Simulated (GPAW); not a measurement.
Crystal: MgO2.

```xyz
3
Lattice="1.6048 0.9265 3.4940 -1.6048 0.9265 3.4940 0.0000 -1.8530 3.4940" Properties=species:S:1:pos:R:3 pbc="T T T"
Mg    0.0000    0.0000    0.0000
O     0.0000    0.0000    5.9874
O     0.0000    0.0000    4.4945
```

The cell comes from a database or a generator and needn't be the stable form of this composition.

Base run:

* Program: GPAW 26.7.0
* Functional: PBEsol
* Potentials or basis: PAW data sets generated in the run's folder for this functional
* Cutoff: 800 eV
* Basis: pw
* k mesh: 10 × 10 × 10
* Occupations: fermi-dirac, width 0.05 eV
* Spin: no spin polarisation

Its results: band gap on the k mesh 2.26 eV, direct; pressure -4.5 GPa; largest force 0.326 eV/Å.

Task: The run is repeated on the same cell with these changes: k mesh from 10 × 10 × 10 to 7 × 7 × 7. What comes out?

Result: Band gap on the k mesh 2.37 eV, indirect (least direct gap 2.38 eV); pressure -4.5 GPa; largest force 0.326 eV/Å.

Caveats: the mesh misses the band edges, which the band path finds closer together (some runs).

Wall times with 3 atoms in the input: PBEsol band structure, 67 s; PBEsol single point, 82 s. They ran on one thread of Arm Neoverse V2. The times give a sense of scale, and aren't a controlled comparison. The hosts were shared with other jobs.
